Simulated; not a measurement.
# In2TeS: further runs on a relaxed guess

Aim: for this structure of In2TeS, see whether it has a gap, which orbitals make up the states near it and how charge is shared, tighten the relaxation, compute its phonons and repeat the electronic structure at other levels of theory.

Program: an electronic-structure code. Level of theory: DFT PBE, scalar-relativistic, plane waves, PAW, unless a step names another level. These are calculated values, not measurements.

1 further run of the same task is left out (set aside as unsound or not needed). Runs told in other sessions of the task aren't counted.

## 1. Starting point

The structure is orthorhombic, space group Pmma (No. 51). The conventional cell has a = 8.393 Å, b = 4.232 Å, c = 6.406 Å, α = 90.00°, β = 90.00°, γ = 90.00°. Around In (site symmetry mm2) lie 1 S at 2.58 Å and 4 Te at 3.02 Å. Around In (site symmetry 2/m) lie 4 S at 2.98 Å and 2 Te at 3.20 Å. Around Te (site symmetry 2/m) lie 6 In at 3.02 to 3.20 Å. Around S (site symmetry mm2) lie 5 In at 2.58 to 2.98 Å.

Structure file:

```cif
data_structure
_symmetry_space_group_name_H-M 'Pmma'
_symmetry_Int_Tables_number 51
_cell_length_a 8.3932
_cell_length_b 4.2325
_cell_length_c 6.4059
_cell_angle_alpha 90.000
_cell_angle_beta 90.000
_cell_angle_gamma 90.000
_cell_volume 227.57
loop_
_atom_site_label
_atom_site_type_symbol
_atom_site_symmetry_multiplicity
_atom_site_Wyckoff_symbol
_atom_site_fract_x
_atom_site_fract_y
_atom_site_fract_z
_atom_site_occupancy
In1 In 2 f 0.25000 0.50000 0.07982 1
In2 In 2 c 0.00000 0.00000 0.50000 1
Te1 Te 2 a 0.50000 0.00000 0.00000 1
S1 S 2 f 0.25000 0.50000 0.48307 1
```

The cell was relaxed beforehand at this level, from a generated guess; it needn't be the stable form of this composition. At a tolerance of 0.05 Å it has space group Pmma (No. 51); it has 28.45 Å³/atom, an uncorrected energy of -0.31 eV/atom over the elements.

## 2. Static run: bands, density of states and charges

The input, input.yaml:

```yaml
crystal:
  lattice:
    - [8.3932032, 0.0, 0.0]
    - [0.0, 4.2324951, 0.0]
    - [0.0, 0.0, 6.4059452]
  atoms:
    - { symbol: In, position: [0.25, 0.5, 0.079822] }
    - { symbol: In, position: [0.75, 0.5, 0.920178] }
    - { symbol: In, position: [0.0, 0.0, 0.5] }
    - { symbol: In, position: [0.5, 0.0, 0.5] }
    - { symbol: Te, position: [0.5, 0.0, 0.0] }
    - { symbol: Te, position: [0.0, 0.0, 0.0] }
    - { symbol: S, position: [0.25, 0.5, 0.483068] }
    - { symbol: S, position: [0.75, 0.5, 0.516932] }
basis:
  ecutwfc: 420
kpoints:
  mp_grid: { grid: [6, 10, 6] }
  band_path:
    path:
      - [[0.0, 0.0, 0.0], [0.5, 0.0, 0.0], [0.5, 0.5, 0.0], [0.0, 0.5, 0.0], [0.0, 0.0, 0.0], [0.0, 0.0, 0.5], [0.5, 0.0, 0.5], [0.5, 0.5, 0.5], [0.0, 0.5, 0.5], [0.0, 0.0, 0.5]]
      - [[0.5, 0.0, 0.0], [0.5, 0.0, 0.5]]
      - [[0.0, 0.5, 0.0], [0.0, 0.5, 0.5]]
      - [[0.5, 0.5, 0.0], [0.5, 0.5, 0.5]]
    npoints: 14
hamiltonian:
  xc: pbe
scf:
  occupations: { method: gaussian, width: 0.1 }
  n_extra_bands: 20
output:
  forces: true
  stress: true
  eigenvalues: true
  populations: true
  dos: { projected: true, de: 0.02, nscf_kmesh: { grid: [8, 12, 8] } }
  bader: true
  write_density: true
  write_potential: true
  elf: true
  volumetric_format: npy
```

Command:

```bash
dft run input.yaml --threads 4 --pin off --max-ram 8192MiB --backend cpu --events-out ev --progress --plain --runs-dir out
```

Standard output:

```text
Warning: RAYON_NUM_THREADS=4 ignored (pool sized by the plan → 4); use --threads N
scf.n_extra_bands = 20 over 48 filled bands (N_el = 96.0): the run solves 68 bands
Engine: dft, x86_64-unknown-linux-gnu
Pseudopotentials: kind: paw
Pseudopotential: In, paw, valence charge 13, recommended cutoff 420 eV (normal), In.paw
Pseudopotential: Te, paw, valence charge 16, recommended cutoff 420 eV (normal), Te.paw
Pseudopotential: S, paw, valence charge 6, recommended cutoff 420 eV (normal), S.paw
Functional definition: PBE
  parameter kappa = 0.804
  parameter beta = 0.06672455060314922
  exchange = pbe_x(kappa = kappa, mu = beta*pi^2/3)
  correlation = pbe_c(beta = beta)
Crystal: 8 atoms, lattice volume = 227.566 Å³
Basis set: ecut = 420 eV, 4435 PW (Γ), exchange–correlation on 120×60×90 points (8 copies of the dense FFT grid, shifted against one another)
Bands: 68, of which v1, the nominal top of the filled ones, is band 48 counted from 1 (47 counted from 0)
Symmetry: 8 space group operations
Space group: Pmma (ITA 51), of the structure as read, at distance tolerance 6.1e-5 Å
k-points: 96 of 360
Non-local potential: In, projectors of the file, l = 0: 2, l = 1: 2, l = 2: 2, l = 3: 2
Non-local potential: Te, projectors of the file, l = 0: 2, l = 1: 2, l = 2: 2, l = 3: 2
Non-local potential: S, projectors of the file, l = 0: 2, l = 1: 2, l = 2: 2
PAW form: soft (Blöchl's): semilocal exchange-correlation on the pseudo side does not see the compensation charge
PAW one-centre angular grid: In, 590 points (default); XC on 64 Gauss nodes
PAW one-centre angular grid: Te, 590 points (default); XC on 64 Gauss nodes
PAW one-centre angular grid: S, 110 points (default); XC on 64 Gauss nodes
Initial density: superposition of atomic densities (neutral atoms: chi_scale 0, normalization atom), corrected by the library's trained network
Initial wavefunctions: pseudopotential atomic-orbital guess
Functional: x = pbe(κ = 0.804, μ = 0.2195149727645171), c = pbe(β = 0.06672455060314922)
SCF iter   1: F=—  HF=-38157.942366 eV  |F-HF|=—  |Δ(HF+E_count)|=         —  Δρ=1.43e-3  dr2=5.24e-3  ethr=1.77e-3  ⟨swp⟩=6.4  Hψ=27993  notcnv=0  defer=541
preconditioner: auto → LDOS  [metal: Δε(μ)=0.008 eV  Ē_g=14.887 eV  σ=0.100 eV  W_gap=0.05  n_scr=52 (ndim 8)  ℏωp=21.5 eV  f_vac=0.015  D(μ)=2.64/eV (n_scr^D=8)  β→1.0]
SCF iter   2: F=—  HF=-38157.938207 eV  |F-HF|=—  |Δ(HF+E_count)|=   4.16e-3  Δρ=1.13e-3  dr2=2.24e-3  ethr=5.45e-6  ⟨swp⟩=2.1  Hψ=12181  notcnv=0  defer=628
SCF iter   3: F=—  HF=-38157.937225 eV  |F-HF|=—  |Δ(HF+E_count)|=   9.82e-4  Δρ=2.10e-4  dr2=1.18e-4  ethr=2.34e-6  ⟨swp⟩=2.0  Hψ=8872  notcnv=0  defer=628
SCF iter   4: F=—  HF=-38157.937219 eV  |F-HF|=—  |Δ(HF+E_count)|=   6.78e-6  Δρ=6.63e-5  dr2=1.29e-5  ethr=1.23e-7  ⟨swp⟩=2.0  Hψ=8899  notcnv=0  defer=628
SCF iter   5: F=—  HF=-38157.937327 eV  |F-HF|=—  |Δ(HF+E_count)|=   1.08e-4  Δρ=1.98e-5  dr2=1.16e-6  ethr=1.34e-8  ⟨swp⟩=2.0  Hψ=8902  notcnv=0  defer=628
SCF iter   6: F=-38157.937327 eV  HF=-38157.937327 eV  |F-HF|=1.28e-8  |Δ(HF+E_count)|=   2.52e-7  Δρ=5.23e-6  dr2=6.98e-8  ethr=1.04e-10  ⟨swp⟩=17.0  Hψ=58435  notcnv=0
SCF 1 converged in 6 iterations: F = -38157.937327 eV  dr2 = 6.98e-8
NSCF: frozen V_eff on 172 k-points
NSCF: frozen V_eff on 175 k-points
SCF converged after 6 iterations
Free energy (F): -38157.937327 eV
Harris-Foulkes:  -38157.937327 eV  (|F-HF|=1.28e-8)
Internal energy: -38157.924251 eV  (E = F + TS)
E sigma→0 (E₀):  -38157.930789 eV
Entropy (-TS):   -0.013076 eV (-1.634 meV/atom)
Fermi energy:    8.135763 eV
--- Per-component energies (eV) ---
  E_band       = -731.124667
  E_kinetic    = 1535.571085
  E_local      = -7966.853098  (includes V_loc(G=0)·N_el)
  E_nonlocal   = 904.664117
  E_hartree    = 3772.876726
  E_xc         = -1303.098645
  E_vxc        = -778.271183  (∫ρ·V_xc dr)
  E_paw        = -27138.022779  (= ΣΔE_a)
  E_vpaw       = -1971.994989  (= ΣTr[D̂ρ^β])
  E_aug_tail   = -0.000278  (compensation charges beyond the density's cutoff)
  E_ewald      = -7963.061380
  E_smearing   = -0.013076  (= −TS)
  E_closure    = 0.000000  (closes the sum)
  Σ components = -38157.937327   (vs F -38157.937327, Δ=0.00e0)
--- Forces (eV/Å), atoms counted from 1 ---
  atom   1  In     0.00000000     0.00000000     0.00050017
  atom   2  In     0.00000000     0.00000000    -0.00050017
  atom   3  In     0.00000000     0.00000000     0.00000000
  atom   4  In     0.00000000     0.00000000     0.00000000
  atom   5  Te     0.00000000     0.00000000     0.00000000
  atom   6  Te     0.00000000     0.00000000     0.00000000
  atom   7  S      0.00000000     0.00000000    -0.00272105
  atom   8  S      0.00000000     0.00000000     0.00272105
  max |Σ_I F_I| component: 0.00e0 eV/Å
--- Stress (GPa, compression-positive) ---
        0.013773       0.000000       0.000000
        0.000000       0.001997       0.000000
        0.000000       0.000000      -0.015100
  P = ⅓ Tr σ = 0.0002 GPa (0.002 kbar)
--- Band table (eV; the first three rows and the last of 96) ---
  k-point 0: bands = ["-29.0000", "-28.9999", "-28.9977", "-28.9963", "-28.9633", "-28.9625", "-28.9618", "-28.9618", "-28.9541", "-28.9535", "-6.7694", "-6.7001", "-6.6577", "-6.6187", "-6.6137", "-6.5900", "-6.5580", "-6.5508", "-6.5421", "-6.5399", "-6.3206", "-6.2996", "-6.2425", "-6.2341", "-6.2339", "-6.2231", "-6.2228", "-6.2217", "-6.2036", "-6.2012", "-4.7894", "-4.2054", "-3.3312", "-3.3107", "1.5371", "2.5859", "3.4843", "3.8251", "4.4694", "4.9906", "5.0529", "5.4175", "6.2038", "6.2517", "6.3349", "6.3386", "6.3448", "6.8471", "8.6695", "9.6636", "10.5233", "10.6765", "10.7979", "11.5657", "11.6623", "12.1112", "13.1070", "13.4418", "14.0203", "14.1924", "14.3127", "14.3592", "14.6378", "14.7990", "14.8327", "14.8583", "15.1131", "15.9812"]
  k-point 1: bands = ["-29.0000", "-28.9999", "-28.9977", "-28.9963", "-28.9633", "-28.9625", "-28.9618", "-28.9618", "-28.9541", "-28.9535", "-6.7615", "-6.7001", "-6.6582", "-6.6184", "-6.6135", "-6.5902", "-6.5572", "-6.5515", "-6.5426", "-6.5395", "-6.3208", "-6.2947", "-6.2425", "-6.2340", "-6.2339", "-6.2233", "-6.2231", "-6.2221", "-6.2037", "-6.2007", "-4.7367", "-4.2178", "-3.4190", "-3.3129", "1.4851", "2.3325", "3.2418", "4.3392", "4.7759", "4.8225", "5.1158", "5.5699", "6.0814", "6.1022", "6.2589", "6.3011", "6.8663", "7.1343", "8.7881", "9.7104", "10.2806", "10.3548", "10.7422", "11.5329", "11.6853", "12.1268", "12.3885", "12.7505", "13.7672", "13.8174", "13.8220", "14.2179", "14.5530", "14.6893", "15.0886", "15.2438", "15.5421", "16.3109"]
  k-point 2: bands = ["-29.0000", "-28.9999", "-28.9977", "-28.9963", "-28.9633", "-28.9625", "-28.9618", "-28.9617", "-28.9540", "-28.9535", "-6.7427", "-6.7027", "-6.6590", "-6.6178", "-6.6133", "-6.5907", "-6.5557", "-6.5528", "-6.5433", "-6.5389", "-6.3218", "-6.2851", "-6.2425", "-6.2340", "-6.2339", "-6.2242", "-6.2229", "-6.2228", "-6.2038", "-6.1995", "-4.5909", "-4.2684", "-3.6056", "-3.3174", "1.3725", "1.9762", "3.2286", "4.1188", "5.2844", "5.2894", "5.2925", "5.8467", "5.9060", "6.2194", "6.3401", "6.5340", "6.9060", "7.7772", "9.1657", "9.4092", "10.0281", "10.1479", "10.6323", "11.2527", "11.2999", "11.4462", "11.7538", "11.9273", "13.0576", "13.2354", "13.6950", "13.7408", "14.3709", "14.4670", "15.9339", "15.9446", "16.2771", "16.8557"]
  k-point 95: bands = ["-29.0004", "-29.0004", "-28.9956", "-28.9956", "-28.9628", "-28.9628", "-28.9622", "-28.9622", "-28.9532", "-28.9532", "-6.7349", "-6.7349", "-6.6876", "-6.6876", "-6.5705", "-6.5705", "-6.5594", "-6.5594", "-6.5450", "-6.5450", "-6.3011", "-6.3011", "-6.2688", "-6.2688", "-6.2370", "-6.2370", "-6.2300", "-6.2300", "-6.1879", "-6.1879", "-3.9816", "-3.9816", "-3.0067", "-3.0067", "1.8539", "1.8539", "2.2745", "2.2745", "4.9042", "4.9042", "4.9289", "4.9289", "5.3467", "5.3467", "5.7437", "5.7437", "7.7125", "7.7125", "8.4587", "8.4587", "10.3619", "10.3619", "10.3865", "10.3865", "12.4534", "12.4534", "12.5600", "12.5600", "13.1002", "13.1002", "13.8362", "13.8362", "15.5584", "15.5584", "15.8529", "15.8529", "16.3687", "16.3687"]
--- Löwdin populations: 8 sites ---
  site symbol       q [e]
     0     In     12.9286
     1     In     12.9286
     2     In     12.8350
     3     In     12.8350
     4     Te     15.8424
     5     Te     15.8424
     6      S      6.3024
     7      S      6.3024
  spilling = 0.001909 (of n_electrons = 96.000000)
--- Bader charges: 8 sites ---
  site symbol  charge [e]  shift [e]
     0     In      0.7208     0.0006
     1     In      0.7208     0.0006
     2     In      0.7751     0.0000
     3     In      0.7751     0.0000
     4     Te     -0.5580     0.0000
     5     Te     -0.5580     0.0000
     6      S     -0.9379     0.0006
     7      S     -0.9379     0.0006
  estimated error of the sums over rays = 3.1e-4 e
```

It took 1.7 min on 4 threads of Intel Xeon Platinum 8259CL at 2.50GHz (Skylake/Cascade Lake), shared host; peak memory 2 GiB.

Per atom:

```csv
atom,Löwdin electrons,Bader charge (e),Bader volume (Å³)
In1,12.93,+0.72,23.1
In2,12.93,+0.72,23.1
In3,12.84,+0.78,24.4
In4,12.84,+0.78,24.4
Te5,15.84,-0.56,36.6
Te6,15.84,-0.56,36.6
S7,6.30,-0.94,29.7
S8,6.30,-0.94,29.7
```

The Löwdin counts miss 0.18 of the 96 electrons, which the atomic orbitals do not span, so they are no charges.

From bands.tsv, the levels nearest the Fermi level at the path's corners, in eV from the Fermi level:

| point | band 45 | band 46 | band 47 | band 48 | band 49 | band 50 | band 51 | band 52 |
| --- | --- | --- | --- | --- | --- | --- | --- | --- |
| Γ | -1.80 | -1.80 | -1.79 | -1.29 | 0.53 | 1.53 | 2.39 | 2.54 |
| X | -1.57 | -1.57 | -0.94 | -0.94 | 0.42 | 0.42 | 3.56 | 3.56 |
| S | -2.85 | -2.85 | -1.08 | -1.08 | -0.90 | -0.90 | 3.37 | 3.37 |
| Y | -2.90 | -2.50 | -1.92 | -1.22 | 0.47 | 1.65 | 2.04 | 2.06 |
| Γ | -1.80 | -1.80 | -1.79 | -1.29 | 0.53 | 1.53 | 2.39 | 2.54 |
| Z | -1.61 | -1.21 | -1.10 | -0.47 | 0.97 | 1.56 | 1.71 | 2.31 |
| U | -1.85 | -1.85 | 0.20 | 0.20 | 0.47 | 0.47 | 2.27 | 2.27 |
| R | -2.39 | -2.39 | -0.42 | -0.42 | 0.32 | 0.32 | 2.23 | 2.23 |
| T | -1.67 | -1.16 | -1.02 | 0.19 | 1.01 | 1.48 | 1.73 | 2.21 |
| Z | -1.61 | -1.21 | -1.10 | -0.47 | 0.97 | 1.56 | 1.71 | 2.31 |
| X | -1.57 | -1.57 | -0.94 | -0.94 | 0.42 | 0.42 | 3.56 | 3.56 |
| U | -1.85 | -1.85 | 0.20 | 0.20 | 0.47 | 0.47 | 2.27 | 2.27 |
| Y | -2.90 | -2.50 | -1.92 | -1.22 | 0.47 | 1.65 | 2.04 | 2.06 |
| T | -1.67 | -1.16 | -1.02 | 0.19 | 1.01 | 1.48 | 1.73 | 2.21 |
| S | -2.85 | -2.85 | -1.08 | -1.08 | -0.90 | -0.90 | 3.37 | 3.37 |
| R | -2.39 | -2.39 | -0.42 | -0.42 | 0.32 | 0.32 | 2.23 | 2.23 |

Counts of states by energy window (eV from the Fermi level), total and by projection:

| from | to | total | In 5s | In 5p | Te 5p | S 3p |
| --- | --- | --- | --- | --- | --- | --- |
| -6 | -5 | 4.73 | 2.09 | 0.35 | 1.00 | 1.04 |
| -5 | -4 | 2.44 | 0.61 | 0.48 | 0.64 | 0.56 |
| -4 | -3 | 4.99 | 0.32 | 1.28 | 1.50 | 1.77 |
| -3 | -2 | 7.41 | 0.22 | 1.23 | 2.46 | 3.35 |
| -2 | -1 | 3.84 | 0.41 | 0.41 | 1.55 | 1.37 |
| -1 | 0 | 2.72 | 0.99 | 0.48 | 0.44 | 0.68 |
| 0 | 1 | 3.14 | 1.13 | 0.58 | 0.70 | 0.55 |
| 1 | 2 | 1.36 | 0.30 | 0.52 | 0.23 | 0.12 |
| 2 | 3 | 4.43 | 0.17 | 2.98 | 0.19 | 0.26 |
| 3 | 4 | 5.56 | 0.17 | 3.54 | 0.41 | 0.36 |
| 4 | 5 | 7.85 | 0.18 | 4.35 | 0.58 | 0.75 |
| 5 | 6 | 5.47 | 0.08 | 2.80 | 0.72 | 0.44 |

Below -6 eV lie 70 or so more states.

Density in a lattice plane of the grid's cell (edges 8.39 and 6.41 Å, at 0.000 of the third edge), which holds In and Te.

Ten even steps from '0' (0.02 e/Å³) to '9' (17.55 e/Å³):
```
530000000003530000000003
000000000000000000000000
000000000000000000000000
000000000000000000000000
000000000000000000000000
000000000000000000000000
320000000002320000000002
741000000014741000000014
320000000002320000000002
000000000000000000000000
000000000000000000000000
000000000000000000000000
000000000000000000000000
000000000000000000000000
530000000003530000000003
961000000016961000000016
```
Columns run along the first of these edges and rows up along the second, over one cell in 24 and 16 even steps from the bottom left corner. Atoms in the plane (fractional): In at (0.00, 0.50), In at (0.50, 0.50), Te at (0.50, 0.00), Te at (0.00, 0.00).

ELF in the same plane.

Values, 10 rows by 12 columns:
```
0.28 0.52 0.50 0.05 0.50 0.52 0.28 0.50 0.44 0.07 0.44 0.50
0.65 0.62 0.20 0.02 0.20 0.62 0.65 0.54 0.15 0.03 0.15 0.54
0.26 0.25 0.07 0.01 0.07 0.25 0.26 0.23 0.06 0.02 0.06 0.23
0.18 0.28 0.17 0.03 0.17 0.28 0.18 0.28 0.16 0.04 0.16 0.28
0.00 0.22 0.19 0.05 0.19 0.22 0.00 0.22 0.19 0.05 0.19 0.22
0.18 0.28 0.16 0.04 0.16 0.28 0.18 0.28 0.17 0.03 0.17 0.28
0.26 0.23 0.06 0.02 0.06 0.23 0.26 0.25 0.07 0.01 0.07 0.25
0.65 0.54 0.15 0.03 0.15 0.54 0.65 0.62 0.20 0.02 0.20 0.62
0.28 0.50 0.44 0.07 0.44 0.50 0.28 0.52 0.50 0.05 0.50 0.52
0.38 0.33 0.56 0.09 0.56 0.33 0.38 0.33 0.56 0.09 0.56 0.33
```
Columns run along the first of these edges and rows up along the second, over one cell in 12 and 10 even steps from the bottom left corner. Atoms in the plane (fractional): In at (0.00, 0.50), In at (0.50, 0.50), Te at (0.50, 0.00), Te at (0.00, 0.00).

Both are smooth fields of the valence electrons: close to the nuclei they are not physical.

The highest ELF values outside the cores: 0.88 in the shell around S, 0.8 Å from S; 0.69 beside Te, off the lines to its neighbours, 1.3 Å from Te; 0.65 on the Te–In line, 1.3 Å from Te.

## 3. Changing settings: occupations.method fermi_dirac, occupations.width 0.3

The input, input.yaml:

```yaml
crystal:
  lattice:
    - [8.3932032, 0.0, 0.0]
    - [0.0, 4.2324951, 0.0]
    - [0.0, 0.0, 6.4059452]
  atoms:
    - { symbol: In, position: [0.25, 0.5, 0.079822] }
    - { symbol: In, position: [0.75, 0.5, 0.920178] }
    - { symbol: In, position: [0.0, 0.0, 0.5] }
    - { symbol: In, position: [0.5, 0.0, 0.5] }
    - { symbol: Te, position: [0.5, 0.0, 0.0] }
    - { symbol: Te, position: [0.0, 0.0, 0.0] }
    - { symbol: S, position: [0.25, 0.5, 0.483068] }
    - { symbol: S, position: [0.75, 0.5, 0.516932] }
basis:
  ecutwfc: 420
kpoints:
  mp_grid: { grid: [6, 10, 6] }
hamiltonian:
  xc: pbe
scf:
  occupations: { method: fermi_dirac, width: 0.3 }
output:
  forces: true
  eigenvalues: true
  stress: true
```

Command:

```bash
dft run input.yaml --threads 4 --pin off --max-ram 8192MiB --backend cpu --events-out ev --progress --plain --runs-dir out
```

Standard output, shortened:

```text
Warning: RAYON_NUM_THREADS=4 ignored (pool sized by the plan → 4); use --threads N
band count auto-derived: 64 (N_el = 96.0; filled up to band 48; 58 by the electrons, moments and atoms)
[...]
[... 3 set-up lines as earlier in the session ...]
[...]
  atom   5  Te     0.00000000     0.00000000     0.00000000
  atom   6  Te     0.00000000     0.00000000     0.00000000
  atom   7  S      0.00000000     0.00000000     0.05385411
  atom   8  S      0.00000000     0.00000000    -0.05385411
[...]
--- Stress (GPa, compression-positive) ---
        0.455172       0.000000       0.000000
        0.000000       0.250193       0.000000
        0.000000       0.000000       0.390200
  P = ⅓ Tr σ = 0.3652 GPa (3.652 kbar)
--- Band table (eV; the first three rows and the last of 96) ---
[...]
```

Run time: 23 s. Hardware: 4 threads of Intel Xeon Platinum 8259CL at 2.50GHz (Skylake/Cascade Lake), shared host; peak memory 1.4 GiB.

```csv
run,ending,energy change,pressure (GPa),gap (eV),force (eV/Å),cycles,time
step 2,converged,0,0.0,0.00,0.00,6,1.7 min
variant,converged,-1.2 meV/atom (σ→0),0.4,0.00,0.05,7,23 s
```

Changing the smearing moves the energy by -1.2 meV/atom (σ→0 values), and the pressure goes from 0.0 to 0.4 GPa and the largest force goes from 0.00 to 0.05 eV/Å.

(Continued in part 2 of 4.)
